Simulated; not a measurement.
**CmBi (rocksalt): how the settings move a single-point run**

Aim: see which settings change the result for CmBi (rocksalt), by how much, and at what cost.

Computed with an electronic-structure code (reference: DFT PBE+U, scalar-relativistic, plane waves, PAW, unless a step's input says otherwise).

2 further runs of the same task are left out: 1 that didn't finish, 1 set aside as unsound or not needed.

## Step 1: The structure to begin with

The structure is cubic, space group Fm-3m (No. 225). The conventional cell has a = 6.328 Å, b = 6.328 Å, c = 6.328 Å, α = 90.00°, β = 90.00°, γ = 90.00°. Cm (site symmetry m-3m) is surrounded by 6 Bi at 3.16 Å. Bi (site symmetry m-3m) is surrounded by 6 Cm at 3.16 Å.

Structure file:

```
CELL_PARAMETERS angstrom
0.00000 3.16400 3.16400
3.16400 0.00000 3.16400
3.16400 3.16400 0.00000
ATOMIC_POSITIONS crystal
Cm 0.50000 0.50000 0.50000
Bi 0.00000 0.00000 0.00000
```

## Step 2: Baseline

input.yaml reads:

```yaml
crystal:
  lattice:
    - [0.0, 3.1640008343, 3.1640008343]
    - [3.1640008343, 0.0, 3.1640008343]
    - [3.1640008343, 3.1640008343, 0.0]
  atoms:
    - { symbol: Cm, position: [0.5, 0.5, 0.5], spin: 7.0 }
    - { symbol: Bi, position: [0.0, 0.0, 0.0] }
basis:
  ecutwfc: 420
  ecutrho_ratio: 4
kpoints:
  mp_grid: { grid: [8, 8, 8] }
hamiltonian:
  xc: pbe
  hubbard: { sites: [{ species: Cm, l: f, u_eff: 4.0 }] }
scf:
  occupations: { method: gaussian, width: 0.05 }
  lower_state_search: "off"
output:
  forces: true
  stress: true
  eigenvalues: true
  populations: true
  hubbard: { sites: [{ species: Cm, l: f }] }
magnetization:
  spin_polarized: true
checkpoint:
  read: start.run
  write: ck
  compress: false
  write_wavefunctions: false
  write_every: 100000
```

On the command line:

```sh
> dft run input.yaml --threads 4 --pin off --max-ram 6144MiB --backend cpu --events-out ev --progress --plain --runs-dir out
```

Excerpt of the output:

```text
[...]
Basis set: ecut = 420 eV, 1243 PW (Γ), exchange–correlation on 60×60×60 points (8 copies of the dense FFT grid, shifted against one another)
[...]
Magnetic group: BNS 225.116 (UNI 1618), of the structure as read, at distance tolerance 4.0e-5 Å
k-points: 29 of 512
[...]
SCF iter   1: F=—  HF=-28591.978385 eV  |F-HF|=—  |Δ(HF+E_count)|=         —  Δρ=8.52e-4 (↑8.52e-4 ↓6.69e-4)  dr2=4.58e-4  dr2_m=2.82e-4  M=6.997 μB ∫|m|=7.250 μB  β_m=0.30  ethr=1.16e-6  ⟨swp⟩=3.2  Hψ=9292  notcnv=0
preconditioner: auto → none  [insulator: Δε(μ)=0.095 eV  Ē_g=16.179 eV  σ=0.050 eV  W_gap=0.81  n_scr=14 (ndim 8)  ℏωp=26.0 eV  f_vac=0.000  D(μ)=0.23/eV (n_scr^D=0)  ε∞_Penn≈3.6]
SCF iter   2: F=—  HF=-28591.978693 eV  |F-HF|=—  |Δ(HF+E_count)|=   3.08e-4  Δρ=5.81e-4 (↑5.81e-4 ↓4.75e-4)  dr2=1.39e-4  dr2_m=1.41e-4  M=6.996 μB ∫|m|=7.250 μB  β_m=0.52  ethr=1.16e-6  ⟨swp⟩=2.0  Hψ=1767  notcnv=0
[...]
SCF iter   5: F=—  HF=-28591.979109 eV  |F-HF|=—  |Δ(HF+E_count)|=   3.70e-6  Δρ=2.11e-5 (↑2.11e-5 ↓1.82e-5)  dr2=5.49e-8  dr2_m=2.09e-7  M=6.993 μB ∫|m|=7.248 μB  β_m=0.67  ethr=3.03e-10  ⟨swp⟩=4.5  Hψ=6788  notcnv=0
SCF iter   6: F=-28591.979110 eV  HF=-28591.979110 eV  |F-HF|=5.24e-8  |Δ(HF+E_count)|=   8.32e-7  Δρ=5.18e-6 (↑4.65e-6 ↓5.18e-6)  dr2=1.03e-9  dr2_m=1.38e-8  M=6.993 μB ∫|m|=7.247 μB  ethr=1.66e-10  ⟨swp⟩=5.9  Hψ=5964  notcnv=0
[...]
SCF converged after 6 iterations
Magnetization: 6.9933 μB (19.9967 up, 13.0033 down)
[...]
Free energy (F): -28591.979110 eV
[...]
E sigma→0 (E₀):  -28591.978926 eV
[...]
Fermi energy:    12.899340 eV
[...]
  P = ⅓ Tr σ = 4.1501 GPa (41.501 kbar)
[...]
```

Wall time 2.1 s (4 threads of Arm Neoverse V2, shared host); peak memory 0.46 GiB.

## Step 3: Changed: symmetry.detect false, lower_state_search left out

input.yaml reads:

```yaml
crystal:
  lattice:
    - [0.0, 3.1640008343, 3.1640008343]
    - [3.1640008343, 0.0, 3.1640008343]
    - [3.1640008343, 3.1640008343, 0.0]
  atoms:
    - { symbol: Cm, position: [0.5, 0.5, 0.5], spin: 7.0 }
    - { symbol: Bi, position: [0.0, 0.0, 0.0] }
  symmetry: { detect: false }
basis:
  ecutwfc: 420
  ecutrho_ratio: 4
kpoints:
  mp_grid: { grid: [8, 8, 8] }
hamiltonian:
  xc: pbe
  hubbard: { sites: [{ species: Cm, l: f, u_eff: 4.0 }] }
scf:
  occupations: { method: gaussian, width: 0.05 }
output:
  forces: true
  stress: true
magnetization:
  spin_polarized: true
```

On the command line:

```sh
> dft run input.yaml --threads 4 --pin off --max-ram 6144MiB --backend cpu --events-out ev --progress --plain --runs-dir out
```

Output (excerpt; [...] marks lines left out):

```text
Warning: RAYON_NUM_THREADS=4 ignored (pool sized by the plan → 4); use --threads N
Cm: projections on atomic orbitals take those of the free atom [Xe 4f14 5d10] 5f7 6s2 6p6 6d1 7s2, of charge +0.00 (hamiltonian.pseudopotentials.projection_atoms); the dataset's partial waves leave at most 1.5e-4 of an orbital's norm unspanned inside its sphere
Bi: projections on atomic orbitals take those of the free atom [Xe 4f14] 5d10 6s2 6p3, of charge +0.00 (hamiltonian.pseudopotentials.projection_atoms); the dataset's partial waves leave at most 4.7e-5 of an orbital's norm unspanned inside its sphere
[...]
Pseudopotentials: kind: paw
Pseudopotential: Cm, paw, valence charge 18, recommended cutoff 420 eV (normal), Cm.paw
Pseudopotential: Bi, paw, valence charge 15, recommended cutoff 420 eV (normal), Bi.paw
Functional definition: PBE
[...]
Crystal: 2 atoms, lattice volume = 63.349 Å³
Basis set: ecut = 420 eV, 1243 PW (Γ), exchange–correlation on 60×60×60 points (8 copies of the dense FFT grid, shifted against one another)
Bands: 24, of which v1, the nominal top of the filled ones, is band 17 counted from 1 (16 counted from 0)
Symmetry: 1 space group operations
k-points: 260 of 512 (time reversal used)
[...]
Starting moments: Σ|m| = 7 μB on 1 of 2 sites
[...]
SCF iter   1: F=—  HF=-28592.045619 eV  |F-HF|=—  |Δ(HF+E_count)|=         —  Δρ=1.73e-2 (↑1.04e-2 ↓1.73e-2)  dr2=5.38e-1  dr2_m=3.23e-2  M=6.998 μB ∫|m|=7.168 μB  β_m=0.30  ethr=1.63e-3  ⟨swp⟩=1.0  Hψ=64987  notcnv=0
[...]
SCF iter   9: F=-28591.979110 eV  HF=-28591.979110 eV  |F-HF|=5.82e-10  |Δ(HF+E_count)|=   6.08e-7  Δρ=4.35e-6 (↑2.99e-6 ↓4.35e-6)  dr2=2.32e-8  dr2_m=5.65e-9  M=6.993 μB ∫|m|=7.247 μB  ethr=1.59e-10  ⟨swp⟩=2.8  Hψ=47086  notcnv=0
[...]
SCF converged after 9 iterations
Magnetization: 6.9933 μB (19.9966 up, 13.0034 down)
Absolute magnetization: 7.2504 μB (∫|ρ↑−ρ↓|, with the PAW one-centre terms)
Spin contamination: 0.0453 ħ² per cell (⟨S²⟩ above its minimum at these occupations)
Per-site moments (μB) at R_I (Å): [(6.91623052995992, 1.30515034414875), (-0.1046121280823343, 1.30515034414875)]
Free energy (F): -28591.979110 eV
[...]
E sigma→0 (E₀):  -28591.978926 eV
Entropy (-TS):   -0.000368 eV (-0.184 meV/atom)
Fermi energy:    12.899121 eV
[...]
--- Forces (eV/Å), atoms counted from 1 ---
  atom   1  Cm    -0.00000001    -0.00000004     0.00000003
  atom   2  Bi    -0.00000003     0.00000004     0.00000001
[...]
--- Stress (GPa, compression-positive) ---
        4.150446      -0.000000      -0.000000
       -0.000000       4.150446       0.000000
       -0.000000       0.000000       4.150446
  P = ⅓ Tr σ = 4.1504 GPa (41.504 kbar)
Occupation matrices written to <dir>
```

Caution: an open 5f shell can settle in several states, and this one may not be the lowest; without spin-orbit coupling the 5f moments are spin alone, and levels and order of states can change in kind.

Run time: 24 s. Hardware: 4 threads of Arm Neoverse V2, shared host; peak memory 1.2 GiB.

The changed input (use of symmetry and search for lower states) leaves the energy the same to the digits printed.

## Step 4: Changing settings: ecutwfc 500 eV, occupations.method fermi_dirac, occupations.width 0.01, dr2_threshold 0.0001, lower_state_search left out

input.yaml reads:

```yaml
crystal:
  lattice:
    - [0.0, 3.1640008343, 3.1640008343]
    - [3.1640008343, 0.0, 3.1640008343]
    - [3.1640008343, 3.1640008343, 0.0]
  atoms:
    - { symbol: Cm, position: [0.5, 0.5, 0.5], spin: 7.0 }
    - { symbol: Bi, position: [0.0, 0.0, 0.0] }
basis:
  ecutwfc: "500 eV"
  ecutrho_ratio: 4
kpoints:
  mp_grid: { grid: [8, 8, 8] }
hamiltonian:
  xc: pbe
  hubbard: { sites: [{ species: Cm, l: f, u_eff: 4.0 }] }
scf:
  occupations: { method: fermi_dirac, width: 0.01 }
  convergence: { dr2_threshold: 0.0001 }
output:
  forces: true
  stress: true
magnetization:
  spin_polarized: true
```

On the command line:

```sh
> dft run input.yaml --threads 4 --pin off --max-ram 6144MiB --backend cpu --events-out ev --progress --plain --runs-dir out
```

Output (excerpt; [...] marks lines left out):

```text
Warning: scf.convergence.dr2_threshold = 1e-4 eV is looser than this run's default, which is 1e-7 eV or tighter. The error in the forces grows as the threshold's square root, so leave the key out unless less accurate forces are enough
Warning: output.stress: scf.convergence.dr2_threshold = 1e-4 eV is looser than the 2e-10 eV advised for a printed stress (1e-10 eV for each atom of the cell: 2). What an SCF threshold leaves in a stress goes as its square root, and in the free energy as the threshold itself, and one [...]
Warning: RAYON_NUM_THREADS=4 ignored (pool sized by the plan → 4); use --threads N
Cm: projections on atomic orbitals take those of the free atom [Xe 4f14 5d10] 5f7 6s2 6p6 6d1 7s2, of charge +0.00 (hamiltonian.pseudopotentials.projection_atoms); the dataset's partial waves leave at most 1.5e-4 of an orbital's norm unspanned inside its sphere
Bi: projections on atomic orbitals take those of the free atom [Xe 4f14] 5d10 6s2 6p3, of charge +0.00 (hamiltonian.pseudopotentials.projection_atoms); the dataset's partial waves leave at most 4.7e-5 of an orbital's norm unspanned inside its sphere
[...]
[... 1 set-up line as earlier in the session ...]
[...]
SCF iter   1: F=—  HF=-28592.046673 eV  |F-HF|=—  |Δ(HF+E_count)|=         —  Δρ=1.72e-2 (↑1.04e-2 ↓1.72e-2)  dr2=5.33e-1  dr2_m=3.27e-2  M=7.000 μB ∫|m|=7.170 μB  β_m=0.30  ethr=1.62e-3  ⟨swp⟩=1.0  Hψ=7256  notcnv=0
[...]
SCF iter   7: F=-28591.984509 eV  HF=-28591.984510 eV  |F-HF|=1.12e-6  |Δ(HF+E_count)|=   1.54e-6  Δρ=3.99e-5 (↑3.36e-5 ↓3.99e-5)  dr2=2.55e-6  dr2_m=4.31e-7  M=6.999 μB ∫|m|=7.248 μB  ethr=6.31e-8  ⟨swp⟩=2.0  Hψ=4573  notcnv=0
[...]
SCF converged after 7 iterations
Magnetization: 6.9985 μB (19.9993 up, 13.0007 down)
Absolute magnetization: 7.2513 μB (∫|ρ↑−ρ↓|, with the PAW one-centre terms)
Spin contamination: 0.0433 ħ² per cell (⟨S²⟩ above its minimum at these occupations)
Per-site moments (μB) at R_I (Å): [(6.917580959383399, 1.30515034414875), (-0.10337274483042697, 1.30515034414875)]
Free energy (F): -28591.984509 eV
[...]
E sigma→0 (E₀):  -28591.984478 eV
Entropy (-TS):   -0.000063 eV (-0.031 meV/atom)
Fermi energy:    12.892212 eV
[...]
--- Forces (eV/Å), atoms counted from 1 ---
  atom   1  Cm     0.00000000    -0.00000000     0.00000000
  atom   2  Bi    -0.00000000     0.00000000    -0.00000000
[...]
--- Stress (GPa, compression-positive) ---
        4.172652      -0.000000      -0.000000
        0.000000       4.172652       0.000000
       -0.000000      -0.000000       4.172652
  P = ⅓ Tr σ = 4.1727 GPa (41.727 kbar)
Occupation matrices written to <dir>
```

Caution: an open 5f shell can settle in several states, and this one may not be the lowest; without spin-orbit coupling the 5f moments are spin alone, and levels and order of states can change in kind.

It took 2.7 s on 4 threads of Arm Neoverse V2, shared host; peak memory 0.52 GiB.

Changing the cutoff, smearing, convergence setting and search for lower states moves the energy by -2.8 meV/atom (σ→0 values).

## Step 5: Variant: mp_grid.grid [12, 12, 12], occupations.method fermi_dirac, occupations.width 0.01, lower_state_search left out

input.yaml reads:

```yaml
crystal:
  lattice:
    - [0.0, 3.1640008343, 3.1640008343]
    - [3.1640008343, 0.0, 3.1640008343]
    - [3.1640008343, 3.1640008343, 0.0]
  atoms:
    - { symbol: Cm, position: [0.5, 0.5, 0.5], spin: 7.0 }
    - { symbol: Bi, position: [0.0, 0.0, 0.0] }
basis:
  ecutwfc: 420
  ecutrho_ratio: 4
kpoints:
  mp_grid: { grid: [12, 12, 12] }
hamiltonian:
  xc: pbe
  hubbard: { sites: [{ species: Cm, l: f, u_eff: 4.0 }] }
scf:
  occupations: { method: fermi_dirac, width: 0.01 }
output:
  forces: true
  stress: true
magnetization:
  spin_polarized: true
```

On the command line:

```sh
> dft run input.yaml --threads 4 --pin off --max-ram 6144MiB --backend cpu --events-out ev --progress --plain --runs-dir out
```

Output (excerpt; [...] marks lines left out):

```text
Warning: RAYON_NUM_THREADS=4 ignored (pool sized by the plan → 4); use --threads N
Cm: projections on atomic orbitals take those of the free atom [Xe 4f14 5d10] 5f7 6s2 6p6 6d1 7s2, of charge +0.00 (hamiltonian.pseudopotentials.projection_atoms); the dataset's partial waves leave at most 1.5e-4 of an orbital's norm unspanned inside its sphere
Bi: projections on atomic orbitals take those of the free atom [Xe 4f14] 5d10 6s2 6p3, of charge +0.00 (hamiltonian.pseudopotentials.projection_atoms); the dataset's partial waves leave at most 4.7e-5 of an orbital's norm unspanned inside its sphere
[...]
[... 4 set-up lines as earlier in the session ...]
[...]
Crystal: 2 atoms, lattice volume = 63.349 Å³
[...]
SCF converged after 9 iterations
Magnetization: 7.0151 μB (20.0076 up, 12.9924 down)
Absolute magnetization: 7.2560 μB (∫|ρ↑−ρ↓|, with the PAW one-centre terms)
Spin contamination: 0.0325 ħ² per cell (⟨S²⟩ above its minimum at these occupations)
Per-site moments (μB) at R_I (Å): [(6.921635620034109, 1.30515034414875), (-0.09908180366318706, 1.30515034414875)]
Free energy (F): -28591.983459 eV
[...]
E sigma→0 (E₀):  -28591.983406 eV
Entropy (-TS):   -0.000106 eV (-0.053 meV/atom)
Fermi energy:    12.853300 eV
[...]
--- Forces (eV/Å), atoms counted from 1 ---
  atom   1  Cm     0.00000000    -0.00000000     0.00000000
  atom   2  Bi    -0.00000000     0.00000000    -0.00000000
[...]
--- Stress (GPa, compression-positive) ---
        4.147860       0.000000      -0.000000
        0.000000       4.147860       0.000000
       -0.000000       0.000000       4.147860
  P = ⅓ Tr σ = 4.1479 GPa (41.479 kbar)
Occupation matrices written to <dir>
```

Caution: an open 5f shell can settle in several states, and this one may not be the lowest; without spin-orbit coupling the 5f moments are spin alone, and levels and order of states can change in kind.

It took 4.5 s on 4 threads of Arm Neoverse V2, shared host; peak memory 0.59 GiB.

Changing the k-point mesh, smearing and search for lower states moves the energy by -2.2 meV/atom (σ→0 values).

## Step 6: Side by side

```
                                                                                                                         run     ending        energy change  pressure (GPa)  gap (eV)  abs. moment (μB)  force (eV/Å)  cycles   time
                                                                                                                   reference  converged                    0             4.2      0.00              7.25          0.00       -  2.1 s
                                                                       1: symmetry.detect false, lower_state_search left out  converged         0.0 meV/atom             4.2      0.00              7.25          0.00       9   24 s
2: ecutwfc 500 eV, occupations.method fermi_dirac, occupations.width 0.01, dr2_threshold 0.0001, lower_state_search left out  converged  -2.8 meV/atom (σ→0)             4.2      0.00              7.25          0.00       7  2.7 s
           3: mp_grid.grid [12, 12, 12], occupations.method fermi_dirac, occupations.width 0.01, lower_state_search left out  converged  -2.2 meV/atom (σ→0)             4.1      0.00              7.26          0.00       9  4.5 s
```

Times don't compare one to one where runs were asked for different outputs or read a saved state (see the inputs); cycles may leave out searches for a lower state.

Residual by cycle in the longest SCF loop of each run; runs are numbered as in the table. The quantity is the density residual dr2, in eV.

```
cycle  reference   run 1   run 2   run 3
    1     4.6e-4   0.538   0.533   0.537
    2     1.4e-4   0.118   0.119   0.117
    3     1.5e-5  0.0119  0.0117  0.0119
    4     1.0e-6  4.2e-4  4.2e-4  4.0e-4
    5     5.5e-8  8.7e-5  8.4e-5  8.4e-5
    6     1.0e-9  2.3e-5  2.1e-5  2.3e-5
    7          -  1.7e-6  2.6e-6  1.7e-6
    8          -  5.3e-8       -  4.8e-8
    9          -  2.3e-8       -  3.1e-8
```

**Reading.** Of the variants the dearest is «symmetry.detect false, lower_state_search left out» (24 s), the cheapest «ecutwfc 500 eV, occupations.method fermi_dirac, occupations.width 0.01, dr2_threshold 0.0001, lower_state_search left out» (2.7 s), on a shared host.
